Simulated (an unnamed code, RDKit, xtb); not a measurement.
**C4H4F2N2O: which of the isomers drawn lies lowest?**

A sample of isomers of C4H4F2N2O is drawn. Aim: find which of them has the lowest free energy at 298.15 K, then its properties. The sample is small against all isomers, and the most stable one of this formula need not be in it.

Plan: many cheap relaxations first (GFN2-xTB), then density-functional screening, relaxation at PBE0-D3(BJ)/def2-SVP, vibrations (at GFN2-xTB) and a final energy. The numbers are computed, not measured.

## 1. Possible bonding patterns

Isomers were taken from a list of plausible structures; this is a sample, not all of them. That gives 5 candidates.

```
label             SMILES     spin
 c098   FC(F)Oc1cnc[nH]1  singlet
 c432      OCn1cnc(F)c1F  singlet
 c634  N#CC(F)(F)CC(N)=O  singlet
 c827   FC(F)Oc1cn[nH]c1  singlet
 c992   FC(F)Oc1ncc[nH]1  singlet
```

Candidates are built by distance geometry, with a force field where one applies, in up to four conformers (letters a to d).

## 2. Search with GFN2-xTB

All 9 starts are relaxed the same way. One of them, c432a (taken from a list of plausible isomers, embedded by distance geometry and MMFF94), in full:

Contents of start.xyz:

```xyz
13
c432a
C     -0.263322    -1.645721    -0.692821
C      0.702281     0.307505     0.568166
C     -0.685629     0.559750     2.175574
C     -1.128907    -0.506979     1.398821
F     -1.333287     1.033142     3.212525
F     -2.236815    -1.280137     1.607719
N     -0.200049    -0.680771     0.408207
N      0.443362     1.066665     1.615924
O      0.814192    -2.563447    -0.445680
H      0.626669    -3.059122     0.409039
H     -0.149781    -1.177627    -1.595406
H     -1.215588    -2.202086    -0.616730
H      1.560952     0.433738    -0.102628
```

Launch:

```console
$ xtb start.xyz --gfn 2 --opt
```

The program printed (excerpt; [...] marks lines left out):

```text
* xtb version 6.7.1
[...]
          :  # basis functions                  40          :
[...]
          :  # electrons                        50          :
[...]
          :  Hamiltonian                  GFN2-xTB          :
[...]
          :  net charge                          0          :
          :  unpaired electrons                  0          :
[...]
   *** convergence criteria satisfied after 11 iterations ***
[...]
   *** GEOMETRY OPTIMIZATION CONVERGED AFTER 30 ITERATIONS ***
[...]
   *** convergence criteria satisfied after 3 iterations ***
[...]
         ::                     SUMMARY                     ::
         :::::::::::::::::::::::::::::::::::::::::::::::::::::
         :: total energy             -29.976829017115 Eh    ::
         :: gradient norm              0.000363060479 Eh/a0 ::
         :: HOMO-LUMO gap              4.621228796296 eV    ::
         ::.................................................::
         :: SCC energy               -30.226697502832 Eh    ::
         :: -> isotropic ES            0.052835811539 Eh    ::
         :: -> anisotropic ES          0.003805485053 Eh    ::
         :: -> anisotropic XC         -0.001771720129 Eh    ::
         :: -> dispersion             -0.009162919571 Eh    ::
         :: repulsion energy           0.249868485717 Eh    ::
         :: add. restraining           0.000000000000 Eh    ::
         :: total charge              -0.000000000000 e     ::
         :::::::::::::::::::::::::::::::::::::::::::::::::::::
[...]
        25        2.0000           -0.4176365             -11.3645 (HOMO)
        26                         -0.2478095              -6.7432 (LUMO)
[...]
     #   Z          covCN         q      C6AA      α(0)
     1   6          3.612     0.143    18.732     6.248
     2   6          3.188     0.080    25.765     8.281
     3   6          3.015     0.206    23.617     7.972
     4   6          2.918     0.162    24.499     8.117
     5   9          0.785    -0.187    11.099     3.935
     6   9          0.785    -0.201    11.251     3.962
     7   7          2.845    -0.066    22.505     7.046
     8   7          1.918    -0.252    27.402     7.761
     9   8          1.657    -0.414    21.118     6.204
    10   1          0.805     0.313     0.684     1.299
    11   1          0.924     0.080     1.982     2.201
    12   1          0.923     0.058     2.225     2.333
    13   1          0.927     0.077     2.007     2.216
[...]
     #   Z sym  total        # sym  WBO       # sym  WBO       # sym  WBO
 ---------------------------------------------------------------------------
     1   6      3.940 --     9      1.028    11      0.961    12      0.960
                             7      0.958
     2   6      3.948 --     8      1.545     7      1.236    13      0.961
                             4      0.114
     3   6      3.889 --     4      1.468     8      1.265     5      0.985
     4   6      3.847 --     3      1.468     7      1.162     6      0.970
                             2      0.114
     5   9      1.127 --     3      0.985
     6   9      1.110 --     4      0.970
     7   7      3.605 --     2      1.236     4      1.162     1      0.958
     8   7      3.033 --     2      1.545     3      1.265
     9   8      2.000 --     1      1.028    10      0.887
    10   1      0.902 --     9      0.887
[...]
molecular dipole:
                 x           y           z       tot (Debye)
 q only:        0.270      -0.680      -1.215
   full:       -0.019      -1.017      -1.319       4.232
molecular quadrupole (traceless):
[...]
          | TOTAL ENERGY              -29.976829017115 Eh   |
          | GRADIENT NORM               0.000363060479 Eh/α |
          | HOMO-LUMO GAP               4.621228796296 eV   |
           -------------------------------------------------
[...]
```

## 3. Distinct minima at GFN2-xTB

9 of the 9 relaxations converged. 9 distinct structures remain:

```
label  start       SMILES after     spin  energy (kcal/mol)
c992a  drawn   FC(F)Oc1ncc[nH]1  singlet                0.0
c098a  drawn   FC(F)Oc1cnc[nH]1  singlet                5.7
c098b  drawn   FC(F)Oc1cnc[nH]1  singlet                6.4
c432a  drawn      OCn1cnc(F)c1F  singlet               13.0
c432b  drawn      OCn1cnc(F)c1F  singlet               13.9
c827a  drawn   FC(F)Oc1cn[nH]c1  singlet               18.0
c634b  drawn  N#CC(F)(F)CC(N)=O  singlet               41.5
c634a  drawn  N#CC(F)(F)CC(N)=O  singlet               42.1
c634c  drawn  N#CC(F)(F)CC(N)=O  singlet               45.4
```

## 4. Second filter: single points

A choice of the minima (the low ones first, few conformers of a pattern, up to a cap) and the lowest that fell apart get a single point at r2SCAN-D4/def2-SVP on the tight-binding geometry, and one at HF/STO-3G for comparison. The lowest singlets are also tried as triplets at the same geometry (label ending in t). The first, c992a:

Contents of input.yaml:

```yaml
crystal:
  periodic: [false, false, false]
  atoms:
    - {symbol: C, position_ang: [-0.778755, -2.926339, 1.037188]}
    - {symbol: C, position_ang: [-0.274402, -0.776319, 0.361281]}
    - {symbol: C, position_ang: [0.307578, 0.991922, 1.367537]}
    - {symbol: C, position_ang: [0.265216, 1.306396, 0.046109]}
    - {symbol: F, position_ang: [0.116528, -3.922122, 0.883250]}
    - {symbol: F, position_ang: [-1.989583, -3.509651, 0.970227]}
    - {symbol: N, position_ang: [-0.032913, -0.320100, 1.553216]}
    - {symbol: "N", position_ang: [-0.113517, 0.154546, -0.603310]}
    - {symbol: O, position_ang: [-0.654638, -2.035669, 0.013705]}
    - {symbol: H, position_ang: [-0.644142, -2.469975, 2.030749]}
    - {symbol: H, position_ang: [0.557812, 1.604306, 2.208343]}
    - {symbol: H, position_ang: [0.463274, 2.215813, -0.479724]}
    - {symbol: H, position_ang: [-0.247625, 0.020744, -1.591388]}
basis:
  gaussian:
    orbitals: def2-SVP
hamiltonian:
  xc: r2scan
  dispersion: d4
scf:
  lower_state_search: "off"
```

Launch:

```console
$ dft run input.yaml --threads 4 --pin off --max-ram 7830MiB --events-out events.jsonl --progress --plain --runs-dir runs
```

The program printed (excerpt; [...] marks lines left out):

```text
Warning: RAYON_NUM_THREADS=4 ignored (pool sized by the plan → 4); use --threads N
Functional definition: r2SCAN
  name "r2SCAN"
[...]
1647 factors; their error is unknown
[...]
mean field -14655.26339729 eV, -538.5709961563 hartree, gradient 6.8e-6 eV, S^2 0.000000; 0 other end points of the search recorded, 0 dependent functions left out
reference -14655.26340566 eV, -538.5709964635 hartree; 34, 34 occupied and 112, 112 virtual orbitals, 1647 factors
Total energy: -14655.34608741 eV, -538.5740349620 hartree
Checks for a lower state left out: stability, starts, cluster_reference, orbital_swaps, neighbouring_geometries, increment
```

It took 1.7 s on 4 threads of Arm Neoverse V2, shared host; peak memory 0.2 GiB.

Relative energies in kcal/mol, each column from its lowest structure that stays in one piece:

```
 label            SMILES     spin  GFN2-xTB  HF/STO-3G  r2SCAN-D4/def2-SVP
 c992a  FC(F)Oc1ncc[nH]1  singlet       0.0        0.0                 0.0
 c098b  FC(F)Oc1cnc[nH]1  singlet       6.4        6.2                 6.2
 c098a  FC(F)Oc1cnc[nH]1  singlet       5.7        5.3                 6.6
 c827a  FC(F)Oc1cn[nH]c1  singlet      18.0       16.1                18.1
 c432a     OCn1cnc(F)c1F  singlet      13.0       14.5                23.1
 c432b     OCn1cnc(F)c1F  singlet      13.9       15.0                23.7
c992at  FC(F)Oc1ncc[nH]1  triplet         –          –               103.4
c098bt  FC(F)Oc1cnc[nH]1  triplet         –          –               111.7
```

## 5. Refinement at PBE0-D3(BJ)/def2-SVP

3 candidates are relaxed at PBE0-D3(BJ)/def2-SVP (chosen among the lowest in one piece, one conformer a pattern). The first, c992a:

Contents of input.yaml:

```yaml
basis:
  gaussian:
    orbitals: def2-SVP
crystal:
  periodic: [false, false, false]
  atoms:
    - symbol: C
      position_ang: [-0.778755, -2.926339, 1.037188]
    - symbol: C
      position_ang: [-0.274402, -0.776319, 0.361281]
    - symbol: C
      position_ang: [0.307578, 0.991922, 1.367537]
    - symbol: C
      position_ang: [0.265216, 1.306396, 0.046109]
    - symbol: F
      position_ang: [0.116528, -3.922122, 0.883250]
    - symbol: F
      position_ang: [-1.989583, -3.509651, 0.970227]
    - symbol: "N"
      position_ang: [-0.032913, -0.320100, 1.553216]
    - symbol: "N"
      position_ang: [-0.113517, 0.154546, -0.603310]
    - symbol: O
      position_ang: [-0.654638, -2.035669, 0.013705]
    - symbol: H
      position_ang: [-0.644142, -2.469975, 2.030749]
    - symbol: H
      position_ang: [0.557812, 1.604306, 2.208343]
    - symbol: H
      position_ang: [0.463274, 2.215813, -0.479724]
    - symbol: H
      position_ang: [-0.247625, 0.020744, -1.591388]
hamiltonian:
  xc: pbe0
  dispersion: d3bj
scf:
  lower_state_search: off
relax:
  f_tol: 0.006
```

Launch:

```console
$ dft run input.yaml --threads 4 --pin off --max-ram 7830MiB --events-out events.jsonl --progress --plain --runs-dir runs
```

The program printed (excerpt; [...] marks lines left out):

```text
Warning: RAYON_NUM_THREADS=4 ignored (pool sized by the plan → 4); use --threads N
[...]
Functional definition: PBE0
  name "PBE0"
[...]
1635 factors; integrals over basis functions are off by at most 5.8e-4 eV
[...]
mean field -14647.28646185 eV, -538.2778491856 hartree, gradient 4.8e-6 eV, S^2 0.000000; 0 other end points of the search recorded, 0 dependent functions left out
[...]
reference -14647.28648444 eV, -538.2778500159 hartree; 34, 34 occupied and 112, 112 virtual orbitals, 1635 factors
relax step   1: F+E_penalty+E_count = -14647.52974767 eV  Δ(F+E_penalty+E_count) = +0.000e0 eV  max|allowed force component| = 1.126e0 eV/Å  Δτ_max = 0.0000 Å  (16 SCF iters, accepted)
[...]
relax step   7: F+E_penalty+E_count = -14647.57817095 eV  Δ(F+E_penalty+E_count) = -1.272e-5 eV  max|allowed force component| = 7.079e-3 eV/Å  Δτ_max = 0.0017 Å  (13 SCF iters, accepted)
[...]
Atom 4 at     0.303637    -3.649606     1.001141 Å, force     0.001453    -0.001275     0.000122 eV/Å
Atom 5 at    -1.843471    -3.746980     0.786565 Å, force    -0.002311    -0.001664    -0.000840 eV/Å
Atom 6 at    -0.014360    -0.336398     1.565550 Å, force    -0.004779     0.001564     0.000731 eV/Å
Atom 7 at    -0.165605     0.153001    -0.588324 Å, force    -0.002371     0.001576     0.000266 eV/Å
Atom 8 at    -0.806043    -1.984874     0.049243 Å, force     0.001841    -0.000933    -0.000298 eV/Å
Atom 9 at    -0.926099    -2.470221     2.043640 Å, force    -0.000239     0.000600     0.000683 eV/Å
Atom 10 at     0.718318     1.590958     2.188749 Å, force     0.000534    -0.000394     0.000070 eV/Å
Atom 11 at     0.527869     2.204646    -0.510105 Å, force    -0.000125    -0.000050    -0.000082 eV/Å
Atom 12 at    -0.351715     0.018005    -1.573140 Å, force    -0.000260    -0.000182     0.000034 eV/Å
Dipole moment:    -0.009346     0.531748    -0.448633 e Å
Checks for a lower state left out: stability, starts, cluster_reference, orbital_swaps, neighbouring_geometries, increment
```

Run time: 50 s. Hardware: 4 threads of Arm Neoverse V2, shared host; peak memory 0.39 GiB.

Energy change by step (eV): 0.0000, -0.0390, -0.0481, -0.0483, -0.0484, -0.0484, -0.0484, -0.0485, -0.0434, -0.0487, -0.0489, -0.0433, -0.0483, -0.0490, -0.0494, -0.0496, -0.0499, -0.0504, -0.0509, -0.0511, -0.0513, -0.0514, -0.0514, -0.0515, -0.0515, -0.0515.

After the run. Bond lengths: C3–C4 1.369 Å, C1–F5 1.338 Å, C1–F6 1.331 Å, C2–N7 1.299 Å, C3–N7 1.376 Å, C2–N8 1.350 Å, C4–N8 1.383 Å, C1–O9 1.379 Å, C2–O9 1.346 Å, C1–H10 1.100 Å, C3–H11 1.088 Å, C4–H12 1.086 Å, N8–H13 1.011 Å. Some angles: C3–C4–N8 105.1°, C4–C3–N7 110.6°, F5–C1–F6 108.1°, F5–C1–O9 109.3°, F6–C1–O9 106.7°, C2–N7–C3 104.7°, N7–C2–N8 113.3°, N7–C2–O9 127.8°, N8–C2–O9 118.8°, C2–N8–C4 106.3°.

## 6. After refinement

```
label     spin  r2SCAN-D4/def2-SVP (kcal/mol)  PBE0-D3(BJ)/def2-SVP, relaxed (kcal/mol)  time
c992a  singlet                            0.0                                       0.0  50 s
c098b  singlet                            6.2                                       6.6  12 s
c827a  singlet                           18.1                                      18.3  32 s
```

c992a: Bond lengths: C3–C4 1.369 Å, C1–F5 1.338 Å, C1–F6 1.331 Å, C2–N7 1.299 Å, C3–N7 1.376 Å, C2–N8 1.350 Å, C4–N8 1.383 Å, C1–O9 1.379 Å, C2–O9 1.346 Å, C1–H10 1.100 Å, C3–H11 1.088 Å, C4–H12 1.086 Å, N8–H13 1.011 Å. Some angles: C3–C4–N8 105.1°, C4–C3–N7 110.6°, F5–C1–F6 108.1°, F5–C1–O9 109.3°, F6–C1–O9 106.7°, C2–N7–C3 104.7°, N7–C2–N8 113.3°, N7–C2–O9 127.8°, N8–C2–O9 118.8°, C2–N8–C4 106.3°.

c098b: Bond lengths: C2–C3 1.372 Å, C1–F5 1.323 Å, C1–F6 1.353 Å, C3–N7 1.367 Å, C4–N7 1.309 Å, C2–N8 1.372 Å, C4–N8 1.362 Å, C1–O9 1.369 Å, C2–O9 1.355 Å, C1–H10 1.105 Å, C3–H11 1.088 Å, C4–H12 1.090 Å, N8–H13 1.012 Å. Some angles: C2–C3–N7 109.4°, C3–C2–N8 106.2°, C3–C2–O9 131.7°, N8–C2–O9 122.0°, F5–C1–F6 108.0°, F5–C1–O9 107.3°, F6–C1–O9 109.8°, C3–N7–C4 106.2°, N7–C4–N8 111.7°, C2–N8–C4 106.4°.

c827a: Bond lengths: C2–C3 1.411 Å, C2–C4 1.385 Å, C1–F5 1.327 Å, C1–F6 1.352 Å, C3–N7 1.325 Å, C4–N8 1.355 Å, N7–N8 1.325 Å, C1–O9 1.360 Å, C2–O9 1.362 Å, C1–H10 1.106 Å, C3–H11 1.089 Å, N8–H12 1.012 Å, C4–H13 1.086 Å. Some angles: C2–C3–N7 110.6°, C3–C2–C4 105.5°, C3–C2–O9 125.2°, C4–C2–O9 129.3°, C2–C4–N8 104.7°, F5–C1–F6 107.8°, F5–C1–O9 107.3°, F6–C1–O9 110.6°, C3–N7–N8 105.2°, C4–N8–N7 114.0°.

## 7. Vibrations and thermal terms

The lowest few in one piece go on as finalists. In this search the thermal terms come from GFN2-xTB at its own nearest minimum. The first, c992a:

Contents of start.xyz:

```xyz
13
c992a
C     -0.824653    -2.932808     1.050540
C     -0.332831    -0.770050     0.383060
C      0.386871     0.964094     1.363033
C      0.302914     1.293786     0.037230
F      0.303637    -3.649606     1.001141
F     -1.843471    -3.746980     0.786565
N     -0.014360    -0.336398     1.565550
N     -0.165605     0.153001    -0.588324
O     -0.806043    -1.984874     0.049243
H     -0.926099    -2.470221     2.043640
H      0.718318     1.590958     2.188749
H      0.527869     2.204646    -0.510105
H     -0.351715     0.018005    -1.573140
```

Launch:

```console
$ xtb start.xyz --gfn 2 --ohess tight
```

The program printed (excerpt; [...] marks lines left out):

```text
* xtb version 6.7.1
[...]
          :  # basis functions                  40          :
[...]
          :  # electrons                        50          :
[...]
          :  Hamiltonian                  GFN2-xTB          :
[...]
          :  net charge                          0          :
          :  unpaired electrons                  0          :
[...]
   *** convergence criteria satisfied after 11 iterations ***
[...]
   *** GEOMETRY OPTIMIZATION CONVERGED AFTER 21 ITERATIONS ***
[...]
   *** convergence criteria satisfied after 3 iterations ***
[...]
         ::                     SUMMARY                     ::
         :::::::::::::::::::::::::::::::::::::::::::::::::::::
         :: total energy             -29.997625897396 Eh    ::
         :: gradient norm              0.000170846264 Eh/a0 ::
         :: HOMO-LUMO gap              5.050764641699 eV    ::
         ::.................................................::
         :: SCC energy               -30.253064719145 Eh    ::
         :: -> isotropic ES            0.059868082069 Eh    ::
         :: -> anisotropic ES         -0.000600865881 Eh    ::
         :: -> anisotropic XC         -0.005691381528 Eh    ::
         :: -> dispersion             -0.008770882594 Eh    ::
         :: repulsion energy           0.255438821750 Eh    ::
         :: add. restraining           0.000000000000 Eh    ::
         :: total charge               0.000000000000 e     ::
         :::::::::::::::::::::::::::::::::::::::::::::::::::::
[...]
        25        2.0000           -0.4052864             -11.0284 (HOMO)
        26                         -0.2196743              -5.9776 (LUMO)
[...]
molecular dipole:
                 x           y           z       tot (Debye)
 q only:        0.262       1.254      -0.484
   full:        0.267       1.434      -0.903       4.360
molecular quadrupole (traceless):
[...]
          | TOTAL ENERGY              -29.997625897400 Eh   |
          | TOTAL ENTHALPY            -29.903868142373 Eh   |
          | TOTAL FREE ENERGY         -29.945767802319 Eh   |
          | GRADIENT NORM               0.000170721489 Eh/α |
[...]
```

## 8. Zero-point energy and free-energy terms

As xtb prints them, at 298.15 K, with its own treatment of low modes:

```
label            SMILES     spin  lowest mode (cm⁻¹)  zero-point (kcal/mol)  G − E (kcal/mol)
c992a  FC(F)Oc1ncc[nH]1  singlet                  18                   53.4              32.5
c098b  FC(F)Oc1cnc[nH]1  singlet                  31                   53.3              32.4
c827a  FC(F)Oc1cn[nH]c1  singlet                  53                   53.3              32.5
```

## 9. Last filter: a higher level

Each finalist gets a single point at CCSD(T)/def2-SVP + MP2/def2-TZVPP - MP2/def2-SVP.

c992a, CCSD(T)/def2-SVP:

Contents of input.yaml:

```yaml
crystal:
  periodic: [false, false, false]
  atoms:
    - {symbol: C, position_ang: [-0.824653, -2.932808, 1.050540]}
    - {symbol: C, position_ang: [-0.332831, -0.770050, 0.383060]}
    - {symbol: C, position_ang: [0.386871, 0.964094, 1.363033]}
    - {symbol: C, position_ang: [0.302914, 1.293786, 0.037230]}
    - {symbol: F, position_ang: [0.303637, -3.649606, 1.001141]}
    - {symbol: F, position_ang: [-1.843471, -3.746980, 0.786565]}
    - {symbol: N, position_ang: [-0.014360, -0.336398, 1.565550]}
    - {symbol: "N", position_ang: [-0.165605, 0.153001, -0.588324]}
    - {symbol: O, position_ang: [-0.806043, -1.984874, 0.049243]}
    - {symbol: H, position_ang: [-0.926099, -2.470221, 2.043640]}
    - {symbol: H, position_ang: [0.718318, 1.590958, 2.188749]}
    - {symbol: H, position_ang: [0.527869, 2.204646, -0.510105]}
    - {symbol: H, position_ang: [-0.351715, 0.018005, -1.573140]}
basis:
  gaussian: {orbitals: def2-SVP}
correlation: {method: ccsd_t, frozen_orbitals: {C: 1, F: 1, "N": 1, O: 1, H: 0}}
```

Launch:

```console
$ dft run input.yaml --threads 4 --pin off --max-ram 7830MiB --events-out events.jsonl --progress --plain --runs-dir runs
```

The program printed (excerpt; [...] marks lines left out):

```text
Warning: RAYON_NUM_THREADS=4 ignored (pool sized by the plan → 4); use --threads N
Functional definition: HF
  name "HF"
[...]
1469 factors; integrals over basis functions are off by at most 1.5e-3 eV
[...]
mean field -14585.87717291 eV, -536.0210994418 hartree, gradient 1.1e-6 eV, S^2 0.000000; 0 other end points of the search recorded, 0 dependent functions left out
9 core orbitals not correlated: weight in the atoms' cores, before any rotation towards them, 1.000 or more for the frozen orbitals, at most 0.000 for the correlated occupied ones
reference -14585.87717291 eV, -536.0210994418 hartree; 25, 25 occupied and 112, 112 virtual orbitals, 1469 factors
second order -37.60559746 eV of doubles, -0.00000000 eV of singles
cycle   1  -37.41338621 eV  change    1.9e-1 eV  update   1.4e-1
[...]
cycle   9  -38.51461742 eV  change   -3.7e-5 eV  update   3.5e-5
perturbative correction -1.23360588 eV, -0.0453341799 hartree
Total energy: -14625.62539621 eV, -537.4818197057 hartree
```

Run time: 42 s. Hardware: 4 threads of Arm Neoverse V2, shared host; peak memory 1.5 GiB.

(Part 1 of 2 ends here.)
